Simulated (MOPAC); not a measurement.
# C2H7AlBF (SMILES CC[B](F)[AlH2]) at PM3 (COSMO dichloromethane)

What is the vertical singlet–triplet gap of C2H7AlBF at PM3 (COSMO dichloromethane)? The job is set up through an ASE script.

Program for the calculation: MOPAC 23.2.5.

5 further runs of the same task are left out: 5 set aside as unsound or not needed.

### Step 1. The molecule

C2H7AlBF: 12 atoms, total charge 0, spin state singlet. SMILES: `CC[B](F)[AlH2]`. The shape comes from a force field and isn't a relaxed structure. This is one conformer, not always the lowest.

Bond lengths: C1–C2 1.477 Å, C2–B3 1.606 Å, B3–F4 1.398 Å, B3–Al5 2.084 Å, C1–H6 1.168 Å, C1–H7 1.144 Å, C1–H8 1.073 Å, C2–H9 1.088 Å, C2–H10 1.126 Å, Al5–H11 1.626 Å, Al5–H12 1.572 Å. Some angles: C1–C2–B3 112.5°, C2–B3–F4 121.7°, C2–B3–Al5 120.3°, F4–B3–Al5 117.0°, C1–C2–H9 107.8°, C1–C2–H10 107.1°, B3–C2–H9 110.6°, B3–C2–H10 111.0°, C2–C1–H6 110.9°, C2–C1–H7 112.1°.

### Step 2. A single-point energy at PM3 (COSMO dichloromethane)

The input, mopac_ase.py:

```python
from ase.calculators.mopac import MOPAC
from ase import Atoms

atoms = Atoms(
    ['C', 'C', 'B', 'F', 'Al', 'H', 'H', 'H', 'H', 'H', 'H', 'H'],
    positions=[
        [-0.926700, -0.084500, 1.293900],
        [-0.100700, -0.983000, 0.462100],
        [0.076700, -0.441800, -1.039100],
        [-0.319600, -1.199800, -2.144900],
        [1.228900, 1.252800, -1.416100],
        [-1.972900, 0.091600, 0.804600],
        [-0.469000, 0.960100, 1.384500],
        [-1.078900, -0.443800, 2.292900],
        [-0.573300, -1.963500, 0.462100],
        [0.896600, -1.085200, 0.975500],
        [1.827100, 2.090400, -0.157400],
        [1.488600, 1.751500, -2.884100],
    ],
)
calc = MOPAC(label="job", method="PM3", task="1SCF GRADIENTS BONDS EPS=8.93 AUX(PRECISION=6) THREADS=1", charge=0)
atoms.calc = calc
epot = atoms.get_potential_energy()
print("energy / eV: %.6f" % epot)
print("dipole (e A):", atoms.get_dipole_moment().round(4))
```

Launch:

```
$ export ASE_MOPAC_COMMAND="mopac PREFIX.mop > /dev/null 2>&1"
$ python mopac_ase.py
```

What it wrote:

```text
energy / eV: 0.424391
dipole (e A): [0.172  0.2015 0.1915]
```

The calculator wrote job.mop:

```
PM3 1SCF GRADIENTS BONDS EPS=8.93 AUX(PRECISION=6) THREADS=1 DISP RELSCF=0.0001 
Title: ASE calculation

 C  -0.9267 1 -0.0845 1 1.2939 1
 C  -0.1007 1 -0.983 1 0.4621 1
 B  0.0767 1 -0.4418 1 -1.0391 1
 F  -0.3196 1 -1.1998 1 -2.1449 1
 Al 1.2289 1 1.2528 1 -1.4161 1
 H  -1.9729 1 0.0916 1 0.8046 1
 H  -0.469 1 0.9601 1 1.3845 1
 H  -1.0789 1 -0.4438 1 2.2929 1
 H  -0.5733 1 -1.9635 1 0.4621 1
 H  0.8966 1 -1.0852 1 0.9755 1
 H  1.8271 1 2.0904 1 -0.1574 1
 H  1.4886 1 1.7515 1 -2.8841 1
```

Run time: 0.3 s. Hardware: 1 thread of Arm Neoverse N1, shared host.

### Step 3. The triplet

The input, job.py:

```python
from ase.calculators.mopac import MOPAC
from ase import Atoms

atoms = Atoms(
    ['C', 'C', 'B', 'F', 'Al', 'H', 'H', 'H', 'H', 'H', 'H', 'H'],
    positions=[
        [-0.926700, -0.084500, 1.293900],
        [-0.100700, -0.983000, 0.462100],
        [0.076700, -0.441800, -1.039100],
        [-0.319600, -1.199800, -2.144900],
        [1.228900, 1.252800, -1.416100],
        [-1.972900, 0.091600, 0.804600],
        [-0.469000, 0.960100, 1.384500],
        [-1.078900, -0.443800, 2.292900],
        [-0.573300, -1.963500, 0.462100],
        [0.896600, -1.085200, 0.975500],
        [1.827100, 2.090400, -0.157400],
        [1.488600, 1.751500, -2.884100],
    ],
)
mopac = MOPAC(label="job", method="PM3", task="1SCF GRADIENTS BONDS EPS=8.93 THREADS=1 AUX(PRECISION=6) UHF TRIPLET", charge=0)
atoms.calc = mopac
energy = atoms.get_potential_energy()
print(f"heat of formation: {energy:.6f} eV")
print("forces (eV/A):")
for sym, f in zip(atoms.get_chemical_symbols(), atoms.get_forces()):
    print(f"{sym:2s} {f[0]:10.5f} {f[1]:10.5f} {f[2]:10.5f}")
print("dipole (e A):", atoms.get_dipole_moment().round(4))
print("heat of formation (kcal/mol): %.4f" % (mopac.get_final_heat_of_formation() / 0.0433641153))
```

Launch:

```
$ export ASE_MOPAC_COMMAND="mopac PREFIX.mop > /dev/null 2>&1"
$ python job.py
```

What it wrote:

```text
heat of formation: 1.168285 eV
forces (eV/A):
C    -1.65628    2.69363   -1.39134
C     1.19015    0.64830    0.81482
B    -1.74731   -3.87073   -2.85340
F     1.72049    3.38150    3.51767
Al    0.05615   -0.17636    0.09109
H     1.53523   -0.29565    0.94253
H    -0.52139   -1.12385    0.01364
H    -0.13962   -0.38945    0.69572
H    -0.14618   -0.76842   -0.73032
H    -0.18343   -0.09389   -0.61118
H    -0.14046   -0.12788   -0.53021
H     0.03265    0.12282    0.04099
dipole (e A): [-0.7397 -1.0587  0.8122]
heat of formation (kcal/mol): 26.9413
```

The calculator wrote job.mop:

```
PM3 1SCF GRADIENTS BONDS EPS=8.93 THREADS=1 AUX(PRECISION=6) UHF TRIPLET DISP RELSCF=0.0001 
Title: ASE calculation

 C  -0.9267 1 -0.0845 1 1.2939 1
 C  -0.1007 1 -0.983 1 0.4621 1
 B  0.0767 1 -0.4418 1 -1.0391 1
 F  -0.3196 1 -1.1998 1 -2.1449 1
 Al 1.2289 1 1.2528 1 -1.4161 1
 H  -1.9729 1 0.0916 1 0.8046 1
 H  -0.469 1 0.9601 1 1.3845 1
 H  -1.0789 1 -0.4438 1 2.2929 1
 H  -0.5733 1 -1.9635 1 0.4621 1
 H  0.8966 1 -1.0852 1 0.9755 1
 H  1.8271 1 2.0904 1 -0.1574 1
 H  1.4886 1 1.7515 1 -2.8841 1
```

Wall time 0.32 s (1 thread of Arm Neoverse N1, shared host).

### Step 4. Summary of results

Level: PM3 (COSMO dichloromethane).

| quantity | value |
| --- | --- |
| singlet: total energy | -34.13058 Eh |
| singlet: dipole moment | 1.57 D |
| singlet: HOMO energy | -9.90 eV |
| singlet: LUMO energy | -2.18 eV |
| singlet: HOMO–LUMO gap | 7.72 eV |
| singlet: heat of formation at this unrelaxed shape | 9.8 kcal/mol |
| singlet: largest force on an atom | 3.598 eV/Å |
| triplet: total energy | -34.10325 Eh |
| triplet: dipole moment | 7.33 D |
| triplet: HOMO energy (over α and β) | -9.56 eV |
| triplet: heat of formation at this unrelaxed shape | 26.9 kcal/mol |
| triplet: ⟨S²⟩ | 2.280 |
| triplet: largest force on an atom | 5.174 eV/Å |
| vertical energy of the triplet above the singlet | 0.744 eV |

What this shows: At this shape the triplet lies 0.74 eV (71.8 kJ/mol) above the singlet. The largest force (singlet) is 3.60 eV/Å: the shape isn't a stationary point for this species at this level. ⟨S²⟩ (triplet) is 2.28 where a pure triplet has 2.00: the reference is spin-contaminated.
